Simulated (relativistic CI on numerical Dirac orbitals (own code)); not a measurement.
**Og⁺: one ion under different settings**

Aim: see what numerical and physical settings do to the SCF, the total energy and the lowest levels of Og⁺.

The numbers are computed with relativistic CI on numerical Dirac orbitals (own code) version 3 (Dirac-Coulomb-Breit CI, KLI orbitals optimised for each configuration, model QED (radiative potential, 1s self-energy scaled to tabulated hydrogen-like ionisation energies), numerical settings as typed), except any that are marked as measured or tabulated.

## (1) The system

```
ion            : Og⁺ (Og II)
nuclear charge : 118
electrons      : 117
isotope        : A = 295
```

## (2) The usual input

Settings of the run:

```ini
atom Og  Z=118  charge=1  electrons=117
nucleus A=295  rms_radius_fm=6.1352
hamiltonian dirac-coulomb  breit=on  qed=on  c_scale=1
orbitals kli  potential=per-configuration
slater_scale 1
correlation none
mixing on
grid step=0.0125 r_max=161.8
scf mixing=0.4 start=green max_iterations=150 tolerance=2e-08 node_fill=0.05
configurations
  [Rn] 5f14 6d10 7s2 7p5
  [Rn] 5f14 6d10 7s2 7p4 7d
end
```

Command:

```sh
python run_levels.py task.json out
```

The settings of every run stand in task.json; they run in order.

From the run's result record (rounded, not every field):

```text
status: converged
levels [i, E_cm, J2, conf, term, w_term, w_jj]:
  - [0, 0, 3, "7p5", "2P*", 1, 1]
  - [1, 65798.163, 7, "7p4 7d", "4D", 0.4998, 0.9135]
  - [2, 66063.329, 3, "7p4 7d", "4D", 0.3531, 0.9825]
  - [3, 66257.155, 5, "7p4 7d", "4D", 0.4931, 0.7964]
  - [4, 66304.119, 1, "7p4 7d", "2P", 0.6801, 0.5311]
  - [5, 66853.046, 9, "7p4 7d", "4F", 0.7007, 0.9987]
  - [6, 69931.141, 7, "7p4 7d", "2F", 0.4984, 0.9168]
  - [7, 73018.371, 1, "7p4 7d", "4P", 0.5214, 0.5306]
  - [8, 75311.471, 3, "7p4 7d", "2D", 0.4134, 0.7409]
  - [9, 78554.532, 5, "7p4 7d", "2D", 0.4608, 0.9045]
  - [10, 84149.698, 3, "7p4 7d", "2D", 0.5028, 0.7559]
  - [11, 84839.445, 5, "7p4 7d", "2D", 0.6647, 0.8847]
  - [12, 89372.794, 1, "7p5", "2P*", 1, 1]
  - [13, 154659.36, 1, "7p4 7d", "4D", 0.8077, 0.9562]
  - "... 16 more rows left out ..."
total_energy [Ha]: -54638.707643
n_levels_all: 30
overlap: 4.28176e-11
scf_iterations: [12, 13]
orbital_energies [Ha]: {"1s": -8132.92, "2s": -1698.21, "2p1/2": -1665.47, "2p3/2": -1123.96, "3s": -461.487, "3p1/2": -443.265, "3p3/2": -311.171, "3d3/2": -280.527, "3d5/2": -259.661, "4s": -136.236, "4p1/2": -126.799, "4p3/2": -88.4411, "4d3/2": -73.3679, "4d5/2": -67.5698, "4f5/2": -47.9239, "4f7/2": -46.1905, "5s": -37.8091, "5p1/2": -33.3965, "5p3/2": -22.0641, "5d3/2": -15.53, "5d5/2": -13.9983, "5f5/2": -6.16128, "5f7/2": -5.80627, "6s": -8.40402, "6p1/2": -6.67097, "6p3/2": -3.95982, "6d3/2": -1.85579, "6d5/2": -1.60376, "7s": -1.40937, "7p1/2": -0.948061, "7p3/2": -0.584874}
configurations [conf, odd, states, E_av_Ha, breit_Ha, qed_Ha]:
  - ["7p5", 1, 6, -54805.91019, 98.99, 68.35]
  - ["7p4 7d", 0, 150, -54805.43278, 98.99, 68.35]
scf_steps of the first configuration [iteration, E_Ha, residual, outer_eigenvalue_Ha]:
  - [1, -54753.45004, 3.45, -0.8808]
  - [2, -54797.17371, 1.68, -0.5868]
  - [3, -54804.55677, 0.644, -0.562]
  - [4, -54805.89053, 0.0523, -0.5951]
  - [5, -54805.89195, 0.0454, -0.5755]
  - [6, -54805.90697, 0.0113, -0.5818]
  - [7, -54805.91056, 0.00226, -0.5856]
  - [8, -54805.91009, 0.000386, -0.5848]
  - [9, -54805.91018, 8.13e-05, -0.5848]
  - [10, -54805.91019, 1.15e-06, -0.5849]
  - [11, -54805.91019, 6.18e-07, -0.5849]
  - [12, -54805.91019, 5.01e-09, -0.5849]
```

Wall time 0.37 s (1 thread of Neoverse-V2, shared host).

## (3) Iteration limit 30, end of the grid 113.26

Settings: those of step 2 with these lines changed.

```diff
@@ -7,4 +7,4 @@
 mixing on
-grid step=0.0125 r_max=161.8
-scf mixing=0.4 start=green max_iterations=150 tolerance=2e-08 node_fill=0.05
+grid step=0.0125 r_max=113.26
+scf mixing=0.4 start=green max_iterations=30 tolerance=2e-08 node_fill=0.05
 configurations
```

From the record:

```text
status: converged
levels [i, E_cm, J2, conf, term, w_term]:
  - [0, 0, 3, "7p5", "2P*", 1]
  - [1, 65798.163, 7, "7p4 7d", "4D", 0.4998]
  - [2, 66063.329, 3, "7p4 7d", "4D", 0.3531]
  - [3, 66257.155, 5, "7p4 7d", "4D", 0.4931]
  - [4, 66304.119, 1, "7p4 7d", "2P", 0.6801]
  - [5, 66853.046, 9, "7p4 7d", "4F", 0.7007]
  - [6, 69931.141, 7, "7p4 7d", "2F", 0.4984]
  - [7, 73018.371, 1, "7p4 7d", "4P", 0.5214]
  - "... 22 more rows left out ..."
total_energy [Ha]: -54638.707643
n_levels_all: 30
overlap: 4.28176e-11
scf_iterations: [12, 13]
orbital_energies [Ha]: {"1s": -8132.92, "2s": -1698.21, "2p1/2": -1665.47, "2p3/2": -1123.96, "3s": -461.487, "3p1/2": -443.265, "3p3/2": -311.171, "3d3/2": -280.527, "3d5/2": -259.661, "4s": -136.236, "4p1/2": -126.799, "4p3/2": -88.4411, "4d3/2": -73.3679, "4d5/2": -67.5698, "4f5/2": -47.9239, "4f7/2": -46.1905, "5s": -37.8091, "5p1/2": -33.3965, "5p3/2": -22.0641, "5d3/2": -15.53, "5d5/2": -13.9983, "5f5/2": -6.16128, "5f7/2": -5.80627, "6s": -8.40402, "6p1/2": -6.67097, "6p3/2": -3.95982, "6d3/2": -1.85579, "6d5/2": -1.60376, "7s": -1.40937, "7p1/2": -0.948061, "7p3/2": -0.584874}
configurations [conf, odd, states, E_av_Ha, breit_Ha, qed_Ha]:
  - ["7p5", 1, 6, -54805.91019, 98.99, 68.35]
  - ["7p4 7d", 0, 150, -54805.43278, 98.99, 68.35]
scf_steps of the first configuration [iteration, E_Ha, residual, outer_eigenvalue_Ha]:
  - [1, -54753.45004, 3.45, -0.8808]
  - [2, -54797.17371, 1.68, -0.5868]
  - [3, -54804.55677, 0.644, -0.562]
  - [4, -54805.89053, 0.0523, -0.5951]
  - [5, -54805.89195, 0.0454, -0.5755]
  - [6, -54805.90697, 0.0113, -0.5818]
  - [7, -54805.91056, 0.00226, -0.5856]
  - [8, -54805.91009, 0.000386, -0.5848]
  - [9, -54805.91018, 8.13e-05, -0.5848]
  - [10, -54805.91019, 1.15e-06, -0.5849]
  - [11, -54805.91019, 6.18e-07, -0.5849]
  - [12, -54805.91019, 5.01e-09, -0.5849]
```

Wall time 0.37 s (1 thread of Neoverse-V2, shared host).

## (4) Grid step 0.04

Settings: those of step 3 with these lines changed.

```diff
@@ -7,4 +7,4 @@
 mixing on
-grid step=0.0125 r_max=113.26
-scf mixing=0.4 start=green max_iterations=30 tolerance=2e-08 node_fill=0.05
+grid step=0.04 r_max=161.8
+scf mixing=0.4 start=green max_iterations=150 tolerance=2e-08 node_fill=0.05
 configurations
```

From the record:

```text
status: converged
levels [i, E_cm, J2, conf, term, w_term]:
  - [0, 0, 3, "7p5", "2P*", 1]
  - [1, 65798.14, 7, "7p4 7d", "4D", 0.4998]
  - [2, 66063.32, 3, "7p4 7d", "4D", 0.3531]
  - [3, 66257.142, 5, "7p4 7d", "4D", 0.4931]
  - [4, 66304.104, 1, "7p4 7d", "2P", 0.6801]
  - [5, 66853.024, 9, "7p4 7d", "4F", 0.7007]
  - [6, 69931.129, 7, "7p4 7d", "2F", 0.4984]
  - [7, 73018.355, 1, "7p4 7d", "4P", 0.5214]
  - "... 22 more rows left out ..."
total_energy [Ha]: -54638.705991
n_levels_all: 30
overlap: 1.16872e-07
scf_iterations: [12, 13]
orbital_energies [Ha]: {"1s": -8132.92, "2s": -1698.21, "2p1/2": -1665.47, "2p3/2": -1123.96, "3s": -461.487, "3p1/2": -443.265, "3p3/2": -311.171, "3d3/2": -280.527, "3d5/2": -259.661, "4s": -136.236, "4p1/2": -126.799, "4p3/2": -88.4411, "4d3/2": -73.3679, "4d5/2": -67.5698, "4f5/2": -47.9239, "4f7/2": -46.1905, "5s": -37.8091, "5p1/2": -33.3965, "5p3/2": -22.0641, "5d3/2": -15.53, "5d5/2": -13.9983, "5f5/2": -6.16129, "5f7/2": -5.80628, "6s": -8.40401, "6p1/2": -6.67096, "6p3/2": -3.95982, "6d3/2": -1.85579, "6d5/2": -1.60376, "7s": -1.40937, "7p1/2": -0.94806, "7p3/2": -0.584873}
configurations [conf, odd, states, E_av_Ha, breit_Ha, qed_Ha]:
  - ["7p5", 1, 6, -54805.9076, 98.99, 68.35]
  - ["7p4 7d", 0, 150, -54805.43019, 98.99, 68.35]
scf_steps of the first configuration [iteration, E_Ha, residual, outer_eigenvalue_Ha]:
  - [1, -54753.44754, 3.45, -0.8808]
  - [2, -54797.17112, 1.68, -0.5868]
  - [3, -54804.55419, 0.644, -0.562]
  - [4, -54805.88794, 0.0523, -0.5951]
  - [5, -54805.88936, 0.0454, -0.5755]
  - [6, -54805.90438, 0.0113, -0.5818]
  - [7, -54805.90797, 0.00226, -0.5856]
  - [8, -54805.9075, 0.000386, -0.5848]
  - [9, -54805.90759, 8.13e-05, -0.5848]
  - [10, -54805.9076, 1.15e-06, -0.5849]
  - [11, -54805.9076, 6.18e-07, -0.5849]
  - [12, -54805.9076, 5.01e-09, -0.5849]
```

Wall time 0.13 s (1 thread of Neoverse-V2, shared host).

## (5) Node fill 0.2

Settings: those of step 4 with these lines changed.

```diff
@@ -7,4 +7,4 @@
 mixing on
-grid step=0.04 r_max=161.8
-scf mixing=0.4 start=green max_iterations=150 tolerance=2e-08 node_fill=0.05
+grid step=0.0125 r_max=161.8
+scf mixing=0.4 start=green max_iterations=150 tolerance=2e-08 node_fill=0.2
 configurations
```

From the record:

```text
status: converged
levels [i, E_cm, J2, conf, term, w_term]:
  - [0, 0, 3, "7p5", "2P*", 1]
  - [1, 65237.713, 7, "7p4 7d", "4D", 0.4983]
  - [2, 65331.064, 3, "7p4 7d", "2D", 0.352]
  - [3, 65559.15, 5, "7p4 7d", "4D", 0.4901]
  - [4, 65643.596, 1, "7p4 7d", "2P", 0.674]
  - [5, 66275.74, 9, "7p4 7d", "4F", 0.6999]
  - [6, 69121.415, 7, "7p4 7d", "2F", 0.5029]
  - [7, 72232.514, 1, "7p4 7d", "4P", 0.5129]
  - "... 22 more rows left out ..."
total_energy [Ha]: -54638.758538
n_levels_all: 30
overlap: 4.28135e-11
scf_iterations: [12, 13]
orbital_energies [Ha]: {"1s": -8130.43, "2s": -1696.66, "2p1/2": -1663.75, "2p3/2": -1122.56, "3s": -460.71, "3p1/2": -442.422, "3p3/2": -310.472, "3d3/2": -279.764, "3d5/2": -258.946, "4s": -135.855, "4p1/2": -126.392, "4p3/2": -88.107, "4d3/2": -73.0201, "4d5/2": -67.2419, "4f5/2": -47.5909, "4f7/2": -45.867, "5s": -37.6554, "5p1/2": -33.2367, "5p3/2": -21.958, "5d3/2": -15.4251, "5d5/2": -13.9014, "5f5/2": -6.0765, "5f7/2": -5.72474, "6s": -8.34073, "6p1/2": -6.61009, "6p3/2": -3.92229, "6d3/2": -1.82674, "6d5/2": -1.57808, "7s": -1.39226, "7p1/2": -0.934087, "7p3/2": -0.577362}
configurations [conf, odd, states, E_av_Ha, breit_Ha, qed_Ha]:
  - ["7p5", 1, 6, -54805.85101, 98.9, 68.33]
  - ["7p4 7d", 0, 150, -54805.37395, 98.9, 68.33]
scf_steps of the first configuration [iteration, E_Ha, residual, outer_eigenvalue_Ha]:
  - [1, -54753.45004, 3.51, -0.8808]
  - [2, -54797.60252, 1.7, -0.58]
  - [3, -54804.58661, 0.655, -0.5551]
  - [4, -54805.83441, 0.0543, -0.5879]
  - [5, -54805.81214, 0.0474, -0.5678]
  - [6, -54805.84347, 0.0119, -0.5742]
  - [7, -54805.85231, 0.00244, -0.5781]
  - [8, -54805.8507, 0.000436, -0.5773]
  - [9, -54805.85098, 8.23e-05, -0.5773]
  - [10, -54805.85101, 1.48e-06, -0.5774]
  - [11, -54805.85101, 7.25e-07, -0.5774]
  - [12, -54805.85101, 5.11e-09, -0.5774]
```

Wall time 0.37 s (1 thread of Neoverse-V2, shared host).

## (6) Node fill 0

Settings: those of step 5 with these lines changed.

```diff
@@ -8,3 +8,3 @@
 grid step=0.0125 r_max=161.8
-scf mixing=0.4 start=green max_iterations=150 tolerance=2e-08 node_fill=0.2
+scf mixing=0.4 start=green max_iterations=150 tolerance=2e-08 node_fill=0
 configurations
```

From the record:

```text
status: converged
levels [i, E_cm, J2, conf, term, w_term]:
  - [0, 0, 3, "7p5", "2P*", 1]
  - [1, 66015.43, 7, "7p4 7d", "4D", 0.5004]
  - [2, 66349.656, 3, "7p4 7d", "4D", 0.3536]
  - [3, 66529.44, 5, "7p4 7d", "4D", 0.4943]
  - [4, 66560.929, 1, "7p4 7d", "2P", 0.6825]
  - [5, 67076.968, 9, "7p4 7d", "4F", 0.701]
  - [6, 70247.275, 7, "7p4 7d", "2F", 0.4968]
  - [7, 73324.092, 1, "7p4 7d", "4P", 0.5246]
  - "... 22 more rows left out ..."
total_energy [Ha]: -54638.669803
n_levels_all: 30
overlap: 4.28211e-11
scf_iterations: [12, 13]
orbital_energies [Ha]: {"1s": -8133.86, "2s": -1698.82, "2p1/2": -1666.13, "2p3/2": -1124.51, "3s": -461.794, "3p1/2": -443.597, "3p3/2": -311.448, "3d3/2": -280.83, "3d5/2": -259.945, "4s": -136.386, "4p1/2": -126.96, "4p3/2": -88.5748, "4d3/2": -73.5069, "4d5/2": -67.7012, "4f5/2": -48.0576, "4f7/2": -46.3204, "5s": -37.8692, "5p1/2": -33.4592, "5p3/2": -22.1047, "5d3/2": -15.5703, "5d5/2": -14.0354, "5f5/2": -6.19402, "5f7/2": -5.83771, "6s": -8.4286, "6p1/2": -6.69462, "6p3/2": -3.97399, "6d3/2": -1.86673, "6d5/2": -1.61337, "7s": -1.41582, "7p1/2": -0.953332, "7p3/2": -0.587664}
configurations [conf, odd, states, E_av_Ha, breit_Ha, qed_Ha]:
  - ["7p5", 1, 6, -54805.91441, 99.02, 68.35]
  - ["7p4 7d", 0, 150, -54805.43686, 99.02, 68.35]
scf_steps of the first configuration [iteration, E_Ha, residual, outer_eigenvalue_Ha]:
  - [1, -54753.45004, 3.43, -0.8808]
  - [2, -54796.99646, 1.67, -0.5894]
  - [3, -54804.52949, 0.64, -0.5646]
  - [4, -54805.8941, 0.0516, -0.5978]
  - [5, -54805.90382, 0.0445, -0.5784]
  - [6, -54805.91275, 0.0111, -0.5846]
  - [7, -54805.91445, 0.0022, -0.5884]
  - [8, -54805.91438, 0.000366, -0.5876]
  - [9, -54805.9144, 8.12e-05, -0.5876]
  - [10, -54805.91441, 1.03e-06, -0.5877]
  - [11, -54805.91441, 5.9e-07, -0.5877]
  - [12, -54805.91441, 4.95e-09, -0.5877]
```

Run time: 0.37 s. Hardware: 1 thread of Neoverse-V2, shared host.

## (7) Slater scale 2

Settings of the run:

```ini
atom Og  Z=118  charge=1  electrons=117
nucleus A=295  rms_radius_fm=6.1352
hamiltonian dirac-coulomb  breit=on  qed=on  c_scale=1
orbitals kli  potential=per-configuration
slater_scale 2
correlation none
mixing on
grid step=0.0125 r_max=161.8
scf mixing=0.4 start=green max_iterations=78 tolerance=2e-08 node_fill=0.05
configurations
  [Rn] 5f14 6d10 7s2 7p5
  [Rn] 5f14 6d10 7s2 7p4 7d
end
```

From the record:

```text
status: converged
levels [i, E_cm, J2, conf, term, w_term]:
  - [0, 0, 3, "7p5", "2P*", 1]
  - [1, 59549.384, 7, "7p4 7d", "4D", 0.5517]
  - [2, 60868.623, 5, "7p4 7d", "4D", 0.5474]
  - [3, 61027.113, 3, "7p4 7d", "4D", 0.3953]
  - [4, 61478.789, 1, "7p4 7d", "2P", 0.664]
  - [5, 62230.616, 9, "7p4 7d", "4F", 0.7326]
  - [6, 69035.842, 7, "7p4 7d", "2F", 0.5045]
  - [7, 74577.294, 1, "7p4 7d", "4P", 0.5716]
  - "... 22 more rows left out ..."
total_energy [Ha]: -54638.70615
n_levels_all: 30
overlap: 4.28176e-11
scf_iterations: [12, 13]
orbital_energies [Ha]: {"1s": -8132.92, "2s": -1698.21, "2p1/2": -1665.47, "2p3/2": -1123.96, "3s": -461.487, "3p1/2": -443.265, "3p3/2": -311.171, "3d3/2": -280.527, "3d5/2": -259.661, "4s": -136.236, "4p1/2": -126.799, "4p3/2": -88.4411, "4d3/2": -73.3679, "4d5/2": -67.5698, "4f5/2": -47.9239, "4f7/2": -46.1905, "5s": -37.8091, "5p1/2": -33.3965, "5p3/2": -22.0641, "5d3/2": -15.53, "5d5/2": -13.9983, "5f5/2": -6.16128, "5f7/2": -5.80627, "6s": -8.40402, "6p1/2": -6.67097, "6p3/2": -3.95982, "6d3/2": -1.85579, "6d5/2": -1.60376, "7s": -1.40937, "7p1/2": -0.948061, "7p3/2": -0.584874}
configurations [conf, odd, states, E_av_Ha, breit_Ha, qed_Ha]:
  - ["7p5", 1, 6, -54805.91019, 98.99, 68.35]
  - ["7p4 7d", 0, 150, -54805.43278, 98.99, 68.35]
scf_steps of the first configuration [iteration, E_Ha, residual, outer_eigenvalue_Ha]:
  - [1, -54753.45004, 3.45, -0.8808]
  - [2, -54797.17371, 1.68, -0.5868]
  - [3, -54804.55677, 0.644, -0.562]
  - [4, -54805.89053, 0.0523, -0.5951]
  - [5, -54805.89195, 0.0454, -0.5755]
  - [6, -54805.90697, 0.0113, -0.5818]
  - [7, -54805.91056, 0.00226, -0.5856]
  - [8, -54805.91009, 0.000386, -0.5848]
  - [9, -54805.91018, 8.13e-05, -0.5848]
  - [10, -54805.91019, 1.15e-06, -0.5849]
  - [11, -54805.91019, 6.18e-07, -0.5849]
  - [12, -54805.91019, 5.01e-09, -0.5849]
```

Run time: 0.37 s. Hardware: 1 thread of Neoverse-V2, shared host.

A bad setting: its result is shown only for the comparison.

## (8) Comparison

| setting | total energy less usual (Ha) | largest shift of a level among the lowest eight of both runs, same label and place (cm⁻¹) | SCF iterations | time | lowest level | kind of change |
| --- | --- | --- | --- | --- | --- | --- |
| usual | 0 | 0 | 25 | 0.37 s | 7p5 2P°3/2 | - |
| iteration limit 30, end of the grid 113.26 | 0 | 0 | 25 | 0.37 s | 7p5 2P°3/2 | numerical |
| grid step 0.04 | 0.00165 | 0.0229 | 25 | 0.13 s | 7p5 2P°3/2 | numerical |
| node fill 0.2 | -0.0509 | 810 | 25 | 0.37 s | 7p5 2P°3/2 | numerical |
| node fill 0 | 0.0378 | 316 | 25 | 0.37 s | 7p5 2P°3/2 | numerical |
| Slater scale 2 | 0.00149 | 6250 | 25 | 0.37 s | 7p5 2P°3/2 | unsound |

## (9) Outcome

```
                    quantity           value
lowest level, usual settings      7p5 2P°3/2
                total energy  -54638.7076 Ha
            first excitation      65798 cm⁻¹
```

**Reading.** Among the runs whose levels can be followed, they move most under «Slater scale 2» (unsound), by up to 6250 cm⁻¹. No visible change in the result comes from «iteration limit 30, end of the grid 113.26». Only the listed configurations are in the model. Near neutrality, missing correlation can shift configurations against each other by thousands of cm⁻¹. The first configuration was taken from a lighter ion with as many electrons.
